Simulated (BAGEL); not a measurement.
# A workflow on InN2H5 (SMILES [NH2][InH][NH2])

Aim: a single-point energy (HF/x2c-SVPall), then the energy (NEVPT2(2,2)/x2c-SVPall) of InN2H5. 

Program for the calculation: BAGEL 1.2.2.

1 further run of the same task is left out (set aside as unsound or not needed).

**1. The system as given**

InN2H5: 8 atoms, total charge 0, spin state singlet. As SMILES, `[NH2][InH][NH2]`. At this shape a bond of the SMILES string is far longer than usual.

Bond lengths: N1–In2 2.018 Å, In2–N3 2.018 Å, N1–H5 1.008 Å, In2–H6 1.703 Å, N3–H7 1.008 Å, N3–H8 1.008 Å. Angles: N1–In2–N3 112.7°, N1–In2–H6 123.6°, N3–In2–H6 123.6°, In2–N1–H5 119.7°, In2–N3–H7 119.7°, In2–N3–H8 119.3°, H7–N3–H8 109.6°.

**2. The energy at HF/x2c-SVPall (DKH2, density fitting with AutoAux) (run 1)**

input.json

```json
{ "bagel" : [

{
  "title" : "molecule",
  "basis" : "x2c-svpall.json",
  "df_basis" : "x2c-svpall-autoaux.json",
  "angstrom" : false,
  "dkh" : true,
  "geometry" : [
    { "atom" : "N", "xyz" : [ -0.57366416,  3.54054362, -1.19716607 ] },
    { "atom" : "In", "xyz" : [  1.72745534,  2.98647592,  1.79332553 ] },
    { "atom" : "N", "xyz" : [  2.66230286, -0.67959276,  2.27350493 ] },
    { "atom" : "H", "xyz" : [ -2.80076309,  0.14513097, -2.84706138 ] },
    { "atom" : "H", "xyz" : [ -1.64797346,  5.11128398, -1.28182580 ] },
    { "atom" : "H", "xyz" : [  2.76869444,  5.35694837,  3.70572836 ] },
    { "atom" : "H", "xyz" : [  4.22737403, -1.13218216,  3.26031992 ] },
    { "atom" : "H", "xyz" : [  2.44838586, -1.89449768,  0.82106143 ] }
  ]
},
{ "title" : "hf" },
{ "title" : "print", "file" : "orbitals.molden", "orbitals" : true }

]}
```

The basis set x2c-SVPall is read from a file made from the Basis Set Exchange's data (not shown).

The run is started by

```bash
$ BAGEL_NUM_THREADS=1 BAGEL input.json > input.out
```

What it wrote:

```text
* using 1 threads per process

  ===============================================================
  ===============================================================

  *** Geometry ***

  { "atom" : "N", "xyz" : [     -0.573664,      3.540544,     -1.197166 ] },
  { "atom" : "In", "xyz" : [      1.727455,      2.986476,      1.793326 ] },
  { "atom" : "N", "xyz" : [      2.662303,     -0.679593,      2.273505 ] },
  { "atom" : "H", "xyz" : [     -2.800763,      0.145131,     -2.847061 ] },
  { "atom" : "H", "xyz" : [     -1.647973,      5.111284,     -1.281826 ] },
  { "atom" : "H", "xyz" : [      2.768694,      5.356948,      3.705728 ] },
  { "atom" : "H", "xyz" : [      4.227374,     -1.132182,      3.260320 ] },
  { "atom" : "H", "xyz" : [      2.448386,     -1.894498,      0.821061 ] },

  Number of auxiliary basis functions:      697

  Since a DF basis is specified, we compute 2- and 3-index integrals:
    o Being stored without compression. Storage requirement is 0.044 GB

  Number of basis functions:       89
  Number of electrons      :       68

    * METHOD: MOLECULE                             0.48

  *** RHF ***

  === Nuclear Repulsion ===
   259.0676191940

      * DIIS with orbital gradients will be used.

  === RHF iteration (x2c-svpall.json) ===
      0      -5987.21357214          0.02551531           0.17
      1      -5987.15000191          0.02919681           0.16
      2      -5987.67281386          0.00394098           0.16
      3      -5987.68277965          0.00223133           0.16
      4      -5987.68685690          0.00054349           0.16
      5      -5987.68736842          0.00015320           0.16
      6      -5987.68741803          0.00002510           0.16
      7      -5987.68741930          0.00000881           0.16
      8      -5987.68741945          0.00000406           0.16
      9      -5987.68741948          0.00000203           0.16
     10      -5987.68741949          0.00000145           0.16
     11      -5987.68741950          0.00000117           0.16
     12      -5987.68741951          0.00000075           0.16
     13      -5987.68741952          0.00000034           0.16
     14      -5987.68741952          0.00000012           0.16
     15      -5987.68741952          0.00000006           0.16
     16      -5987.68741952          0.00000002           0.16
     17      -5987.68741952          0.00000001           0.16
    * SCF iteration converged.

    * Permanent dipole moment:
           (   -0.409521,    -0.481075,    -0.430786) a.u.

    * METHOD: HF                                   3.48

    * METHOD: PRINT                                0.02

  ===============================================================
```

Run time: 4.2 s. Hardware: 1 thread of Arm Neoverse V1, shared host; peak memory 0.18 GiB.

**3. The energy at NEVPT2(2,2)/x2c-SVPall (DKH2, density fitting with AutoAux) (run 2)**

nevpt2.json

```json
{ "bagel": [

{
  "title": "molecule",
  "basis": "x2c-svpall.json",
  "df_basis": "x2c-svpall-autoaux.json",
  "angstrom": false,
  "dkh": true,
  "geometry": [
    { "atom": "N", "xyz": [    -0.57366416,     3.54054362,    -1.19716607 ] },
    { "atom": "In", "xyz": [     1.72745534,     2.98647592,     1.79332553 ] },
    { "atom": "N", "xyz": [     2.66230286,    -0.67959276,     2.27350493 ] },
    { "atom": "H", "xyz": [    -2.80076309,     0.14513097,    -2.84706138 ] },
    { "atom": "H", "xyz": [    -1.64797346,     5.11128398,    -1.28182580 ] },
    { "atom": "H", "xyz": [     2.76869444,     5.35694837,     3.70572836 ] },
    { "atom": "H", "xyz": [     4.22737403,    -1.13218216,     3.26031992 ] },
    { "atom": "H", "xyz": [     2.44838586,    -1.89449768,     0.82106143 ] }
  ]
},

{ "title": "hf" },

{ "title": "casscf", "nstate": 1, "nact": 2, "nclosed": 33, "active": [34, 35], "maxiter": 200, "natocc": true },

{ "title": "nevpt2", "nstate": 1, "nact": 2, "nclosed": 33, "active": [34, 35], "maxiter": 200, "natocc": true, "ncore": 20 },

{ "title": "print", "file": "orbitals.molden", "orbitals": true }

]}
```

The basis set x2c-SVPall is read from a file made from the Basis Set Exchange's data (not shown).

The run is started by

```bash
$ BAGEL_NUM_THREADS=1 BAGEL nevpt2.json > nevpt2.out
```

What it wrote:

```text
* using 1 threads per process

  ===============================================================
  ===============================================================

  *** Geometry ***

  { "atom" : "N", "xyz" : [     -0.573664,      3.540544,     -1.197166 ] },
  { "atom" : "In", "xyz" : [      1.727455,      2.986476,      1.793326 ] },
  { "atom" : "N", "xyz" : [      2.662303,     -0.679593,      2.273505 ] },
[... 4 lines of this table left out ...]
  { "atom" : "H", "xyz" : [      2.448386,     -1.894498,      0.821061 ] },

  Number of auxiliary basis functions:      697

  Since a DF basis is specified, we compute 2- and 3-index integrals:
    o Being stored without compression. Storage requirement is 0.044 GB

  Number of basis functions:       89
  Number of electrons      :       68

    * METHOD: MOLECULE                             0.48

  *** RHF ***

[... 11 lines left out ...]
    * SCF iteration converged.
[... 1 line left out ...]
    * Permanent dipole moment:
[... 27 lines left out ...]
    * Second-order optimization converged. *

     guess   0:   closed 1.                   open ..

  === FCI iteration ===

      0  0     -5987.66976967     1.00e-01      0.00
      1  0     -5987.79460199     1.72e-03      0.00
      2  0 *   -5987.79463036     1.11e-16      0.00

     * ci vector, state   0, <S^2> = 0.0000
       2.     0.8487057082
       .2    -0.5288654090

    * METHOD: CASSCF                              11.89

    * freezing 20 orbitals

  === DF-NEVPT2 calculation ===

    * 3-index integral transformation done
    * assembly done

      NEVPT2 correlation energy:   -0.4256482635      0.18

          (+0)     -0.3489240107
          (+0)'    -0.0325962375
          (+1)     -0.0085778282
          (+1)'    -0.0000561578
          (+2)     -0.0001920656
          (-1)     -0.0346790263
          (-1)'    -0.0000428982
          (-2)     -0.0005800393

      NEVPT2 total energy:       -5988.2202786216

    * METHOD: NEVPT2                               0.43

    * METHOD: PRINT                                0.02

  ===============================================================
```

It took 17 s on 1 thread of Arm Neoverse V1, shared host; peak memory 0.2 GiB.

**4. What came out**

| quantity | value |
| --- | --- |
| run 1, HF/x2c-SVPall: total energy | -5987.68742 Eh |
| run 1, HF/x2c-SVPall: dipole moment | 1.94 D |
| run 1, HF/x2c-SVPall: HOMO energy | -9.05 eV |
| run 1, HF/x2c-SVPall: LUMO energy | -0.47 eV |
| run 1, HF/x2c-SVPall: HOMO–LUMO gap | 8.58 eV |
| run 2, NEVPT2(2,2)/x2c-SVPall: total energy | -5988.22028 Eh |
